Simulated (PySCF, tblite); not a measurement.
# C₄H₇AlClN: geometry, infrared bands and NMR shifts

What infrared bands and NMR shifts should C₄H₇AlClN (`C#[C][Al@@-]([NH3+])([Cl])[CH]=C`) show?

Computed with tblite 0.8.0 and PySCF 2.14.0, with density-fitted response routines of our own, on a single molecule in the gas phase. Atoms count from 0, in the outputs and in this text.

## Step 1: The molecule as given

14 atoms, charge 0, multiplicity 1; geometry from: force field or distance geometry start.

Bonds of the start (Å): C0–C1 1.19, C1–Al2 1.96, Al2–N3 1.90, Al2–Cl4 2.21, Al2–C5 1.98, C5–C6 1.33, C0–H7 1.06, N3–H8 1.04, N3–H9 1.03, N3–H10 1.05, C5–H11 1.09, C6–H12 1.09, C6–H13 1.08.

## Step 2: Geometry optimisation with GFN2-xTB

The job: settings as JSON, then the geometry in Å.

```
{"job": {"kind": "relax", "xc": "GFN2-xTB", "basis": "xTB"}, "charge": 0, "multiplicity": 1}
C     -0.424400     2.819700    -1.066400
C     -0.074600     1.865600    -0.446200
Al     0.522800     0.308600     0.578000
N      1.741200    -0.698900    -0.483400
Cl     1.504500     0.973600     2.441800
C     -1.054300    -0.806200     1.020600
C     -1.818100    -1.334500     0.070200
H     -0.745900     3.671500    -1.613700
H      1.296700    -0.991600    -1.372900
H      2.586600    -0.135800    -0.678400
H      2.024800    -1.566300     0.045500
H     -1.280200    -0.988000     2.070600
H     -2.677400    -1.947900     0.357300
H     -1.602400    -1.170300    -0.980100
```

Run with:

```console
OMP_NUM_THREADS=1 python probes_run.py task.json out
```

This one command runs all jobs of the session in turn.

Log:

```text
step      E/eV     max force
  0    -560.56382    3.257
  1    -560.70313    4.938
  2    -560.96468    1.234
  3    -561.02951    0.704
  4    -561.05830    0.550
  5    -561.08280    0.438
  6    -561.10128    0.351
  7    -561.11339    0.289
  8    -561.12070    0.278
  9    -561.12797    0.223
 10    -561.13378    0.187
 11    -561.13719    0.139
 12    -561.13998    0.195
 13    -561.14271    0.171
 14    -561.14480    0.116
 15    -561.14617    0.091
 16    -561.14742    0.116
 17    -561.14895    0.143
 18    -561.15044    0.123
 19    -561.15152    0.079
 20    -561.15239    0.105
 21    -561.15355    0.124
 22    -561.15510    0.126
 23    -561.15662    0.122
 24    -561.15771    0.075
 25    -561.15844    0.082
 26    -561.15917    0.089
 27    -561.16009    0.087
 28    -561.16098    0.092
 29    -561.16182    0.095
 30    -561.16282    0.132
 31    -561.16407    0.132
 32    -561.16536    0.103
 33    -561.16650    0.093
 34    -561.16753    0.099
 35    -561.16868    0.124
 36    -561.17009    0.120
 37    -561.17133    0.112
 38    -561.17210    0.080
 39    -561.17261    0.054
 40    -561.17300    0.050
 41    -561.17343    0.071
 42    -561.17395    0.075
 43    -561.17445    0.074
 44    -561.17486    0.055
 45    -561.17522    0.057
 46    -561.17563    0.062
 47    -561.17624    0.077
 48    -561.17694    0.077
 49    -561.17760    0.071
 50    -561.17805    0.068
 51    -561.17837    0.050
 52    -561.17865    0.047
 53    -561.17886    0.043
 54    -561.17899    0.032
 55    -561.17910    0.028
 56    -561.17929    0.042
 57    -561.17962    0.069
 58    -561.18009    0.077
 59    -561.18054    0.060
 60    -561.18081    0.035
 61    -561.18092    0.059
 62    -561.18102    0.025
 63    -561.18112    0.022
 64    -561.18118    0.025
 65    -561.18121    0.028
 66    -561.18128    0.029
 67    -561.18138    0.025
 68    -561.18153    0.030
 69    -561.18166    0.027
 70    -561.18176    0.026
 71    -561.18183    0.026
 72    -561.18192    0.025
 73    -561.18202    0.024
 74    -561.18207    0.018
 75    -561.18210    0.016
 76    -561.18213    0.016
 77    -561.18217    0.019
 78    -561.18222    0.022
 79    -561.18227    0.020
 80    -561.18232    0.020
 81    -561.18238    0.024
 82    -561.18249    0.033
 83    -561.18269    0.046
 84    -561.18294    0.048
 85    -561.18311    0.031
 86    -561.18319    0.025
 87    -561.18323    0.022
 88    -561.18329    0.026
 89    -561.18341    0.033
 90    -561.18360    0.034
 91    -561.18378    0.032
 92    -561.18394    0.040
 93    -561.18412    0.042
 94    -561.18434    0.042
 95    -561.18452    0.033
 96    -561.18457    0.039
 97    -561.18462    0.010
```

Step by step: (not every step is listed)

| step | energy from step 0 (eV) | largest force (eV/Å) |
| --- | --- | --- |
| 0 | 0.0000 | 3.2570 |
| 1 | -0.1393 | 4.9382 |
| 2 | -0.4009 | 1.2342 |
| 3 | -0.4657 | 0.7037 |
| 4 | -0.4945 | 0.5501 |
| 5 | -0.5190 | 0.4384 |
| 6 | -0.5375 | 0.3511 |
| 7 | -0.5496 | 0.2886 |
| 8 | -0.5569 | 0.2781 |
| 16 | -0.5836 | 0.1158 |
| 24 | -0.5939 | 0.0748 |
| 32 | -0.6015 | 0.1034 |
| 40 | -0.6092 | 0.0502 |
| 48 | -0.6131 | 0.0771 |
| 56 | -0.6155 | 0.0423 |
| 64 | -0.6174 | 0.0255 |
| 72 | -0.6181 | 0.0251 |
| 80 | -0.6185 | 0.0204 |
| 88 | -0.6195 | 0.0260 |
| 92 | -0.6201 | 0.0400 |
| 93 | -0.6203 | 0.0416 |
| 94 | -0.6205 | 0.0423 |
| 95 | -0.6207 | 0.0327 |
| 96 | -0.6208 | 0.0385 |
| 97 | -0.6208 | 0.0102 |

Close pairs (by a distance rule), those that changed most:

| bond | before (Å) | after (Å) | change (Å) |
| --- | --- | --- | --- |
| Al2–N3 | 1.904 | 2.111 | +0.207 |
| Al2–Cl4 | 2.209 | 2.046 | -0.163 |
| N3–H10 | 1.055 | 1.016 | -0.038 |
| N3–H8 | 1.037 | 1.015 | -0.021 |
| C0–C1 | 1.191 | 1.210 | +0.019 |
| N3–H9 | 1.034 | 1.017 | -0.017 |
| C6–H12 | 1.094 | 1.084 | -0.010 |
| Al2–C5 | 1.981 | 1.991 | +0.009 |

The next job starts from the end point, and lists it.

## Step 3: Infrared spectrum with GFN2-xTB

The job: settings as JSON, then the geometry in Å.

```
{"job": {"kind": "ir", "xc": "GFN2-xTB", "basis": "xTB"}, "charge": 0, "multiplicity": 1}
C     -0.300789     2.704488    -1.231674
C     -0.019713     1.806784    -0.471241
Al     0.365079     0.417086     0.859327
N      1.698090    -0.606524    -0.418752
Cl     1.611594     0.925141     2.399701
C     -1.020047    -0.987657     1.124658
C     -1.870696    -1.236293     0.129456
H     -0.546361     3.477215    -1.907930
H      1.172234    -0.939676    -1.220554
H      2.397602     0.053398    -0.750434
H      2.174095    -1.396469     0.008608
H     -1.184294    -1.557141     2.042101
H     -2.678982    -1.955707     0.189831
H     -1.798489    -0.705117    -0.810108
```

Log:

```text
mode    cm-1     km/mol
  1      49.7      2.78
  2      61.6      1.09
  3      78.1      4.26
  4      94.6      3.35
  5     103.0      2.45
  6     115.8      2.88
  7     131.1      2.27
  8     190.0      5.33
  9     231.1     18.81
 10     256.5     14.49
 11     318.8      3.51
 12     383.3     52.58
 13     392.0     67.96
 14     409.4     55.73
 15     447.3     90.88
 16     605.7    220.49
 17     634.5    147.57
 18     683.7     49.55
 19     685.3     43.00
 20     921.5     12.76
 21     980.9     13.96
 22    1056.6      9.48
 23    1209.0    289.45
 24    1265.8      6.56
 25    1418.4      0.69
 26    1483.9     39.86
 27    1489.0     49.00
 28    1623.7     23.51
 29    2139.8     27.52
 30    2929.0     69.68
 31    3017.8    105.16
 32    3044.6     55.25
 33    3308.5     23.04
 34    3380.8     41.95
 35    3393.6     20.40
 36    3415.6     16.66
```

The strongest bands and the atoms that carry them (share of the mass-weighted mode):

| cm⁻¹ | km/mol | atoms |
| --- | --- | --- |
| 392 | 68.0 | H8 31 %, H9 25 %, Cl4 15 %, N3 14 % |
| 409 | 55.7 | C5 19 %, H10 15 %, C0 11 %, H12 11 % |
| 447 | 90.9 | C5 24 %, Al2 21 % |
| 606 | 220.5 | Al2 64 %, Cl4 16 % |
| 634 | 147.6 | Al2 48 %, C5 27 % |
| 1209 | 289.4 | H9 28 %, H10 28 %, H8 28 %, N3 16 % |
| 2929 | 69.7 | H11 92 % |
| 3018 | 105.2 | H12 90 % |

## Step 4: Shielding tensors: PBE0/pcSseg-1

The job, as its differences from that of step 3:

```diff
@@ -1,2 +1,2 @@
-{"job": {"kind": "ir", "xc": "GFN2-xTB", "basis": "xTB"}, "charge": 0, "multiplicity": 1}
+{"job": {"kind": "nmr", "xc": "PBE0", "basis": "pcSseg-1"}, "charge": 0, "multiplicity": 1}
 C     -0.300789     2.704488    -1.231674
```

Level: GIAO PBE0/pcSseg-1 NMR shielding, non-relativistic, gas phase.

Log:

```text
coarse grid: 13000 points
cycle   1  E = -913.3584679008  dE =  5.141e-01  |g| = 5.552e-01  |ddm| = 3.405e+00
cycle   2  E = -913.3504394589  dE =  8.028e-03  |g| = 5.974e-01  |ddm| = 1.148e+00
cycle   3  E = -913.4365457889  dE = -8.611e-02  |g| = 1.678e-01  |ddm| = 5.689e-01
cycle   4  E = -913.4434503717  dE = -6.905e-03  |g| = 4.150e-02  |ddm| = 1.357e-01
cycle   5  E = -913.4438371051  dE = -3.867e-04  |g| = 1.345e-02  |ddm| = 3.547e-02
cycle   6  E = -913.4438782025  dE = -4.110e-05  |g| = 4.176e-03  |ddm| = 1.338e-02
cycle   7  E = -913.4438820242  dE = -3.822e-06  |g| = 1.672e-03  |ddm| = 4.449e-03
final grid: 117064 points
cycle   8  E = -913.4807612510  dE = -3.047e-05  |g| = 8.579e-03  |ddm| = 2.705e-02
cycle   9  E = -913.4807537347  dE =  7.516e-06  |g| = 1.026e-02  |ddm| = 1.349e-02
cycle  10  E = -913.4807777825  dE = -2.405e-05  |g| = 1.363e-03  |ddm| = 7.486e-03
cycle  11  E = -913.4807782118  dE = -4.293e-07  |g| = 4.020e-04  |ddm| = 1.327e-03
cycle  12  E = -913.4807782499  dE = -3.809e-08  |g| = 1.051e-04  |ddm| = 3.363e-04
cycle  13  E = -913.4807782520  dE = -2.091e-09  |g| = 4.597e-05  |ddm| = 9.740e-05
cycle  14  E = -913.4807782524  dE = -4.177e-10  |g| = 2.088e-05  |ddm| = 4.136e-05
converged SCF energy = -913.4807782524

GIAO shielding tensors (ppm)
atom      isotropic    diamagn.    paramagn.     s11        s22        s33       span
  0 C       85.291     261.489    -176.198     -5.147     -3.103    264.123    269.270
  1 C       88.103     257.129    -169.026    -12.230    -10.700    287.237    299.467
  2 Al     452.196     796.242    -344.046    389.411    460.294    506.882    117.472
  3 N      223.650     317.827     -94.177    217.151    225.039    228.761     11.610
  4 Cl     989.125    1149.008    -159.883    939.265    977.662   1050.447    111.182
  5 C       32.059     258.167    -226.108    -94.568     12.929    177.817    272.384
  6 C       39.779     255.602    -215.823    -92.953     48.605    163.684    256.636
  7 H       30.211      33.496      -3.285     24.621     24.755     41.257     16.636
  8 H       29.798      31.779      -1.981     24.462     26.052     38.879     14.417
  9 H       29.513      29.486       0.027     24.553     25.871     38.115     13.562
 10 H       29.839      29.448       0.391     24.325     25.618     39.573     15.248
 11 H       24.931      30.025      -5.093     21.790     25.430     27.574      5.784
 12 H       24.971      28.991      -4.020     22.016     24.383     28.514      6.498
 13 H       25.389      33.573      -8.184     21.763     24.421     29.983      8.220
```

Run time: 41 s. Hardware: 1 thread of Arm Neoverse N1, shared host; peak memory 0.85 GiB.

Shifts follow as δ = σ(reference) − σ, with reference shieldings (ppm) from runs at the same level and on the same kind of geometry: ¹H TMS 31.72, ¹³C TMS 186.9, ¹⁵N NH3 267.7, ²⁷Al AlH4- 490.0, ³⁵Cl HCl 950. The references are single molecules in the gas phase, so shifts against H2O, NH3, PH3, H3PO4 or CFCl3 are not on the usual liquid scales and can be off by tens of ppm. Shifts against hydride references such as AlH4− lie on their own scale. Atoms listed in one row are averaged.

| atoms | environment | σ (ppm) | δ (ppm) |
| --- | --- | --- | --- |
| C5 | alkene CH | 32.1 | 154.9 |
| C6 | terminal =CH2 carbon | 39.8 | 147.1 |
| C0 | terminal alkyne carbon | 85.3 | 101.6 |
| C1 | alkyne carbon | 88.1 | 98.8 |
| H11 | hydrogen on an alkene CH | 24.93 | 6.79 |
| H12 | hydrogen on a terminal =CH2 carbon | 24.97 | 6.75 |
| H13 | hydrogen on a terminal =CH2 carbon | 25.39 | 6.33 |
| H8, H9, H10 | hydrogen on a donor nitrogen of a Lewis adduct | 29.72 | 2.00 |
| H7 | hydrogen on a terminal alkyne carbon | 30.21 | 1.51 |
| Al2 | aluminium bonded to 2 C, Cl, N | 452.2 | 37.8 |
| N3 | donor nitrogen of a Lewis adduct | 223.7 | 44.1 |
| Cl4 | chlorine bonded to Al | 989 | -39 |

Charges from the same density, by scheme (e):

| atoms | Mulliken | IAO | Hirshfeld | ESP fit |
| --- | --- | --- | --- | --- |
| C0 | -0.21 | -0.22 | -0.12 | -0.40 |
| C1 | -0.23 | -0.38 | -0.24 | -0.23 |
| Al2 | 0.97 | 0.89 | 0.42 | 0.71 |
| N3 | -0.48 | -0.62 | -0.16 | -0.96 |
| Cl4 | -0.40 | -0.38 | -0.24 | -0.35 |
| C5 | -0.52 | -0.49 | -0.21 | -0.36 |
| C6 | -0.20 | -0.28 | -0.10 | -0.30 |

Mayer bond orders: C0–C1 2.54, C1–Al2 0.82, Al2–N3 0.36, Al2–Cl4 0.97, Al2–C5 0.81, C5–C6 1.97.

## Step 5: What came out

```
                                                              quantity                             value
                             strongest single infrared mode (GFN2-xTB)             1209 cm⁻¹, 289 km/mol
                                          zero-point energy (GFN2-xTB)                     60.0 kcal/mol
                                ¹³C shifts against TMS (PBE0/pcSseg-1)     154.9, 147.1, 101.6, 98.8 ppm
¹H shifts against TMS (PBE0/pcSseg-1, means over atoms taken as alike)  6.79, 6.75, 6.33, 2.00, 1.51 ppm
                             ²⁷Al shifts against AlH4- (PBE0/pcSseg-1)                          37.8 ppm
                                ¹⁵N shifts against NH3 (PBE0/pcSseg-1)                          44.1 ppm
                               ³⁵Cl shifts against HCl (PBE0/pcSseg-1)                           -39 ppm
```

Over 97 steps the energy fell by 0.621 eV; of the close pairs, Al2–N3 changed most, 1.904 to 2.111 Å. No mode is imaginary among the 36: a minimum at this level. The strongest single mode, at 1209 cm⁻¹, moves mainly H9, H10 and H8. Unscaled tight-binding wavenumbers are off by several per cent, some by more. Its intensities can rank the bands wrongly. The most deshielded carbon is C5 (alkene CH), at 154.9 ppm: an sp2 carbon of a C=C bond. H11 (hydrogen on an alkene CH) lies farthest downfield among hydrogen, at 6.79 ppm; attached to an sp2 carbon and in the plane of the double bond. At PBE0/pcSseg-1: Shielding is most anisotropic at C1 (span 299 ppm, paramagnetic term -169 ppm).
